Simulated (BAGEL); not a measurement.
# C2H4NOSi (SMILES C[SiH]N=C=O): UHF/def2-SVP (density fitting with qzvpp-jkfit)

What is the vertical ionisation energy of C2H4NOSi at UHF/def2-SVP (density fitting with qzvpp-jkfit)? 

The results are computed with BAGEL 1.2.2.

2 further runs of the same task are left out: 2 set aside as unsound or not needed.

## 1. The system as given

C2H4NOSi: 9 atoms, total charge 0, spin state doublet. As SMILES, `C[SiH]N=C=O`. Geometry: relaxed at PBE0-D4/def2-TZVP. This is one conformer, not always the lowest.

Bond lengths: C1–Si2 1.865 Å, Si2–N3 1.715 Å, N3–C4 1.195 Å, C4–O5 1.166 Å, C1–H6 1.094 Å, C1–H7 1.091 Å, C1–H8 1.092 Å, Si2–H9 1.490 Å. Some angles: C1–Si2–N3 109.4°, Si2–N3–C4 161.1°, N3–C4–O5 178.3°, C1–Si2–H9 111.9°, N3–Si2–H9 107.3°, Si2–C1–H6 110.2°, Si2–C1–H7 111.1°, Si2–C1–H8 110.1°, H6–C1–H7 108.5°, H6–C1–H8 108.5°.

## 2. A single-point energy at UHF/def2-SVP (density fitting with qzvpp-jkfit)

input.json reads:

```json
{ "bagel" : [

{
  "title" : "molecule",
  "basis" : "svp",
  "df_basis" : "qzvpp-jkfit",
  "angstrom" : "true",
  "geometry" : [
    { "atom" : "C", "xyz" : [   -0.230800,    0.936500,    1.233300 ] },
    { "atom" : "Si", "xyz" : [   -0.019100,    0.717300,   -0.606900 ] },
    { "atom" : "N", "xyz" : [    0.147000,   -0.951200,   -0.966600 ] },
    { "atom" : "C", "xyz" : [   -0.027700,   -2.022300,   -1.465700 ] },
    { "atom" : "O", "xyz" : [   -0.174100,   -3.081100,   -1.930900 ] },
    { "atom" : "H", "xyz" : [    0.625000,    0.510600,    1.765400 ] },
    { "atom" : "H", "xyz" : [   -1.138100,    0.442600,    1.585600 ] },
    { "atom" : "H", "xyz" : [   -0.298200,    1.998600,    1.479400 ] },
    { "atom" : "H", "xyz" : [    1.204500,    1.402700,   -1.110500 ] }
  ]
},
{ "title" : "uhf", "nopen" : 1 },
{ "title" : "print", "file" : "orbitals.molden", "orbitals" : "true" }

]}
```

Run with:

```
$ BAGEL_NUM_THREADS=1 BAGEL input.json > input.out
```

The program printed:

```text
* using 1 threads per process

  ===============================================================
  ===============================================================

  *** Geometry ***

  { "atom" : "C", "xyz" : [     -0.436149,      1.769729,      2.330599 ] },
  { "atom" : "Si", "xyz" : [     -0.036094,      1.355501,     -1.146875 ] },
  { "atom" : "N", "xyz" : [      0.277790,     -1.797507,     -1.826609 ] },
  { "atom" : "C", "xyz" : [     -0.052345,     -3.821593,     -2.769772 ] },
  { "atom" : "O", "xyz" : [     -0.329001,     -5.822435,     -3.648872 ] },
  { "atom" : "H", "xyz" : [      1.181079,      0.964894,      3.336123 ] },
  { "atom" : "H", "xyz" : [     -2.150697,      0.836393,      2.996350 ] },
  { "atom" : "H", "xyz" : [     -0.563516,      3.776807,      2.795661 ] },
  { "atom" : "H", "xyz" : [      2.276175,      2.650719,     -2.098541 ] },

  Number of auxiliary basis functions:      504

  Since a DF basis is specified, we compute 2- and 3-index integrals:
    o Being stored without compression. Storage requirement is 0.036 GB

  Number of basis functions:       94
  Number of electrons      :       45

    * METHOD: MOLECULE                             0.22

  *** Open-shell HF ***

  === Nuclear Repulsion ===
   190.7774305432

      * DIIS with orbital gradients will be used.

  === UHF iteration (svp) ===
      0       -495.85919203          0.03258894           0.13
      1       -496.01657965          0.02012246           0.14
      2       -496.05247482          0.01321508           0.13
      3       -496.07760300          0.00149870           0.13
      4       -496.07819808          0.00071681           0.13
      5       -496.07836792          0.00020803           0.13
      6       -496.07838888          0.00007258           0.13
      7       -496.07839602          0.00003443           0.13
      8       -496.07839923          0.00000939           0.15
      9       -496.07839957          0.00000494           0.14
     10       -496.07839969          0.00000270           0.13
     11       -496.07839974          0.00000139           0.13
     12       -496.07839976          0.00000061           0.13
     13       -496.07839977          0.00000030           0.14
     14       -496.07839977          0.00000016           0.14
     15       -496.07839977          0.00000009           0.13
     16       -496.07839977          0.00000006           0.13
     17       -496.07839977          0.00000004           0.13
     18       -496.07839977          0.00000003           0.13
     19       -496.07839977          0.00000002           0.14
     20       -496.07839977          0.00000001           0.13
     21       -496.07839977          0.00000001           0.13
    * SCF iteration converged.

    * S^2 (UHF) is 0.7540

    * Permanent dipole moment:
           (    0.105344,    -0.921277,    -0.533498) a.u.

    * METHOD: UHF                                  3.13

    * METHOD: PRINT                                0.01

  ===============================================================
```

It took 3.6 s on 1 thread of Arm Neoverse V2, shared host; peak memory 0.14 GiB.

## 3. The singlet cation

hf.json reads:

```json
{ "bagel" : [

{
  "title" : "molecule",
  "basis" : "svp",
  "df_basis" : "qzvpp-jkfit",
  "angstrom" : "true",
  "geometry" : [
    { "atom" : "C", "xyz" : [   -0.230800,    0.936500,    1.233300 ] },
    { "atom" : "Si", "xyz" : [   -0.019100,    0.717300,   -0.606900 ] },
    { "atom" : "N", "xyz" : [    0.147000,   -0.951200,   -0.966600 ] },
    { "atom" : "C", "xyz" : [   -0.027700,   -2.022300,   -1.465700 ] },
    { "atom" : "O", "xyz" : [   -0.174100,   -3.081100,   -1.930900 ] },
    { "atom" : "H", "xyz" : [    0.625000,    0.510600,    1.765400 ] },
    { "atom" : "H", "xyz" : [   -1.138100,    0.442600,    1.585600 ] },
    { "atom" : "H", "xyz" : [   -0.298200,    1.998600,    1.479400 ] },
    { "atom" : "H", "xyz" : [    1.204500,    1.402700,   -1.110500 ] }
  ]
},
{
  "title" : "hf",
  "charge" : 1
},
{
  "title" : "print",
  "file" : "orbitals.molden",
  "orbitals" : "true"
}

]}
```

Run with:

```
$ BAGEL_NUM_THREADS=1 BAGEL hf.json > hf.out
```

The program printed:

```text
* using 1 threads per process

  ===============================================================
  ===============================================================

  *** Geometry ***

  { "atom" : "C", "xyz" : [     -0.436149,      1.769729,      2.330599 ] },
  { "atom" : "Si", "xyz" : [     -0.036094,      1.355501,     -1.146875 ] },
  { "atom" : "N", "xyz" : [      0.277790,     -1.797507,     -1.826609 ] },
  { "atom" : "C", "xyz" : [     -0.052345,     -3.821593,     -2.769772 ] },
  { "atom" : "O", "xyz" : [     -0.329001,     -5.822435,     -3.648872 ] },
  { "atom" : "H", "xyz" : [      1.181079,      0.964894,      3.336123 ] },
  { "atom" : "H", "xyz" : [     -2.150697,      0.836393,      2.996350 ] },
  { "atom" : "H", "xyz" : [     -0.563516,      3.776807,      2.795661 ] },
  { "atom" : "H", "xyz" : [      2.276175,      2.650719,     -2.098541 ] },

  Number of auxiliary basis functions:      504

  Since a DF basis is specified, we compute 2- and 3-index integrals:
    o Being stored without compression. Storage requirement is 0.036 GB

  Number of basis functions:       94
  Number of electrons      :       45

    * METHOD: MOLECULE                             0.21

  *** RHF ***

  === Nuclear Repulsion ===
   190.7774305432

      * DIIS with orbital gradients will be used.

  === RHF iteration (svp) ===
      0       -495.55038774          0.01734642           0.06
      1       -495.70732696          0.01176049           0.06
      2       -495.78369820          0.00233117           0.06
      3       -495.78693494          0.00108816           0.06
      4       -495.78776654          0.00020001           0.06
      5       -495.78781183          0.00009144           0.06
      6       -495.78782273          0.00003923           0.06
      7       -495.78782728          0.00001513           0.06
      8       -495.78782785          0.00000725           0.06
      9       -495.78782792          0.00000405           0.06
     10       -495.78782795          0.00000217           0.06
     11       -495.78782796          0.00000092           0.06
     12       -495.78782796          0.00000040           0.06
     13       -495.78782796          0.00000019           0.06
     14       -495.78782796          0.00000010           0.06
     15       -495.78782796          0.00000006           0.06
     16       -495.78782796          0.00000003           0.06
     17       -495.78782796          0.00000002           0.06
     18       -495.78782796          0.00000001           0.06
    * SCF iteration converged.

    * Permanent dipole moment:
           (    0.424882,    -2.560533,    -0.429045) a.u.

    * METHOD: HF                                   1.34

    * METHOD: PRINT                                0.01

  ===============================================================
```

It took 1.7 s on 1 thread of Arm Neoverse V2, shared host; peak memory 0.14 GiB.

## 4. Summary of results

At UHF/def2-SVP (density fitting with qzvpp-jkfit):

```
                                          quantity          value
                    doublet C2H4NOSi: total energy  -496.07840 Eh
                   doublet C2H4NOSi: dipole moment         2.72 D
                            doublet C2H4NOSi: ⟨S²⟩          0.754
                      singlet cation: total energy  -495.78783 Eh
                       singlet cation: HOMO energy      -17.40 eV
                       singlet cation: LUMO energy       -6.87 eV
                     singlet cation: HOMO–LUMO gap       10.53 eV
vertical ionisation energy (to the singlet cation)       7.907 eV
```

**Reading.** The vertical ionisation energy comes to 7.91 eV (182 kcal/mol). Only the singlet of the ionised species was computed; a triplet could lie lower.
